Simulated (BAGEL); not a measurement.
# HF/3-21G (density fitting with qzvpp-jkfit) run of AlHBrClO (SMILES [OH][Al]([Cl])[Br])

Aim: the vertical ionisation energy of AlHBrClO at HF/3-21G (density fitting with qzvpp-jkfit), from 2 runs. 

The calculation is run with BAGEL 1.2.2.

4 further runs of the same task are left out: 1 for a known fault of the program, 1 that didn't finish, 2 set aside as unsound or not needed.

## Step 1: The system as given

AlHBrClO: 5 atoms, total charge 0, spin state singlet. As SMILES, `[OH][Al]([Cl])[Br]`. Geometry: relaxed at PBE0-D4/def2-TZVP. This is one conformer, not always the lowest.

Bond lengths: O1–Al2 1.678 Å, Al2–Cl3 2.071 Å, Al2–Br4 2.238 Å, O1–H5 0.956 Å. Angles: O1–Al2–Cl3 118.4°, O1–Al2–Br4 121.5°, Cl3–Al2–Br4 120.1°, Al2–O1–H5 122.9°.

## Step 2: The energy at HF/3-21G (density fitting with qzvpp-jkfit)

Contents of job.json:

```json
{ "bagel": [

{
  "title": "molecule",
  "basis": "3-21g",
  "df_basis": "qzvpp-jkfit",
  "angstrom": "true",
  "geometry": [
    { "atom": "O", "xyz": [       0.394000,       1.232900,       0.316200 ] },
    { "atom": "Al", "xyz": [       0.041000,      -0.390400,       0.081600 ] },
    { "atom": "Cl", "xyz": [       0.895100,      -1.778400,       1.359800 ] },
    { "atom": "Br", "xyz": [      -1.316100,      -1.065600,      -1.564400 ] },
    { "atom": "H", "xyz": [       0.036000,       1.927800,      -0.234700 ] }
  ]
},

{ "title": "hf", "charge": 0 },

{ "title": "print", "file": "orbitals.molden", "orbitals": "true" }

]}
```

Run with:

```bash
BAGEL_NUM_THREADS=1 BAGEL job.json > job.out
```

The program printed:

```text
* using 1 threads per process

  ===============================================================
  ===============================================================

  *** Geometry ***

  { "atom" : "O", "xyz" : [      0.744552,      2.329843,      0.597531 ] },
  { "atom" : "Al", "xyz" : [      0.077479,     -0.737749,      0.154202 ] },
  { "atom" : "Cl", "xyz" : [      1.691494,     -3.360689,      2.569650 ] },
  { "atom" : "Br", "xyz" : [     -2.487069,     -2.013692,     -2.956288 ] },
  { "atom" : "H", "xyz" : [      0.068030,      3.643014,     -0.443519 ] },

  Number of auxiliary basis functions:      617

  Since a DF basis is specified, we compute 2- and 3-index integrals:
    o Being stored without compression. Storage requirement is 0.017 GB

  Number of basis functions:       59
  Number of electrons      :       74

    * METHOD: MOLECULE                             0.32

  *** RHF ***

  === Nuclear Repulsion ===
   361.4947462264

      * DIIS with orbital gradients will be used.

  === RHF iteration (3-21g) ===
      0      -3333.01862103          0.02161981           0.09
      1      -3333.11229977          0.01363723           0.09
      2      -3333.15473596          0.00093062           0.09
      3      -3333.15517986          0.00021490           0.09
      4      -3333.15522027          0.00004222           0.09
      5      -3333.15522191          0.00001139           0.09
      6      -3333.15522202          0.00000344           0.09
      7      -3333.15522204          0.00000101           0.09
      8      -3333.15522204          0.00000050           0.09
      9      -3333.15522204          0.00000015           0.09
     10      -3333.15522204          0.00000004           0.09
     11      -3333.15522204          0.00000001           0.09
     12      -3333.15522204          0.00000000           0.09
    * SCF iteration converged.

    * Permanent dipole moment:
           (    0.376161,    -0.938566,     0.606620) a.u.

    * METHOD: HF                                   1.39

    * METHOD: PRINT                                0.01

  ===============================================================
```

Run time: 1.9 s. Hardware: 1 thread of Arm Neoverse V1, shared host; peak memory 0.12 GiB.

## Step 3: The doublet cation at the same level

Contents of input.json:

```json
{ "bagel" : [

{
  "title" : "molecule",
  "basis" : "3-21g",
  "df_basis" : "qzvpp-jkfit",
  "angstrom" : true,
  "geometry" : [
    { "atom" : "O", "xyz" : [       0.394000,       1.232900,       0.316200 ] },
    { "atom" : "Al", "xyz" : [       0.041000,      -0.390400,       0.081600 ] },
    { "atom" : "Cl", "xyz" : [       0.895100,      -1.778400,       1.359800 ] },
    { "atom" : "Br", "xyz" : [      -1.316100,      -1.065600,      -1.564400 ] },
    { "atom" : "H", "xyz" : [       0.036000,       1.927800,      -0.234700 ] }
  ]
},

{
  "title" : "uhf",
  "charge" : 1,
  "nopen" : 1
},

{
  "title" : "print",
  "file" : "orbitals.molden",
  "orbitals" : true
}

]}
```

Run with:

```bash
BAGEL_NUM_THREADS=1 BAGEL input.json > input.out
```

The program printed:

```text
* using 1 threads per process

  ===============================================================
  ===============================================================

  *** Geometry ***

  { "atom" : "O", "xyz" : [      0.744552,      2.329843,      0.597531 ] },
  { "atom" : "Al", "xyz" : [      0.077479,     -0.737749,      0.154202 ] },
  { "atom" : "Cl", "xyz" : [      1.691494,     -3.360689,      2.569650 ] },
  { "atom" : "Br", "xyz" : [     -2.487069,     -2.013692,     -2.956288 ] },
  { "atom" : "H", "xyz" : [      0.068030,      3.643014,     -0.443519 ] },

  Number of auxiliary basis functions:      617

  Since a DF basis is specified, we compute 2- and 3-index integrals:
    o Being stored without compression. Storage requirement is 0.017 GB

  Number of basis functions:       59
  Number of electrons      :       74

    * METHOD: MOLECULE                             0.32

  *** Open-shell HF ***

  === Nuclear Repulsion ===
   361.4947462264

      * DIIS with orbital gradients will be used.

  === UHF iteration (3-21g) ===
      0      -3332.59124581          0.04467289           0.18
      1      -3332.68929332          0.03310174           0.18
      2      -3332.72728150          0.02372070           0.17
      3      -3332.75853128          0.00122036           0.18
      4      -3332.75915763          0.00044680           0.17
      5      -3332.75933777          0.00022711           0.18
      6      -3332.75939834          0.00011354           0.18
      7      -3332.75941964          0.00008550           0.17
      8      -3332.75943388          0.00006058           0.18
      9      -3332.75944282          0.00003118           0.17
     10      -3332.75944436          0.00001411           0.18
     11      -3332.75944480          0.00000449           0.17
     12      -3332.75944497          0.00000171           0.17
     13      -3332.75944500          0.00000094           0.17
     14      -3332.75944502          0.00000065           0.17
     15      -3332.75944503          0.00000038           0.17
     16      -3332.75944503          0.00000027           0.17
     17      -3332.75944503          0.00000018           0.17
     18      -3332.75944503          0.00000014           0.17
     19      -3332.75944503          0.00000010           0.18
     20      -3332.75944503          0.00000006           0.18
     21      -3332.75944503          0.00000003           0.18
     22      -3332.75944503          0.00000002           0.18
     23      -3332.75944503          0.00000001           0.18
     24      -3332.75944503          0.00000001           0.18
    * SCF iteration converged.

    * S^2 (UHF) is 0.7518

    * Permanent dipole moment:
           (    1.332682,    -0.709904,     1.799795) a.u.

    * METHOD: UHF                                  4.62

    * METHOD: PRINT                                0.01

  ===============================================================
```

Run time: 5.1 s. Hardware: 1 thread of Arm Neoverse V1, shared host; peak memory 0.12 GiB.

## Step 4: Summary of results

Level: HF/3-21G (density fitting with qzvpp-jkfit).

```
                                          quantity           value
                    singlet AlHBrClO: total energy  -3333.15522 Eh
                   singlet AlHBrClO: dipole moment          3.00 D
                     singlet AlHBrClO: HOMO energy       -11.85 eV
                     singlet AlHBrClO: LUMO energy         1.92 eV
                   singlet AlHBrClO: HOMO–LUMO gap        13.77 eV
                      doublet cation: total energy  -3332.75945 Eh
                              doublet cation: ⟨S²⟩           0.752
vertical ionisation energy (to the doublet cation)       10.770 eV
```

In words: The vertical ionisation energy comes to 10.77 eV (1039 kJ/mol). The negative HOMO energy of the first species, 11.85 eV, lies 1.08 eV above that difference.
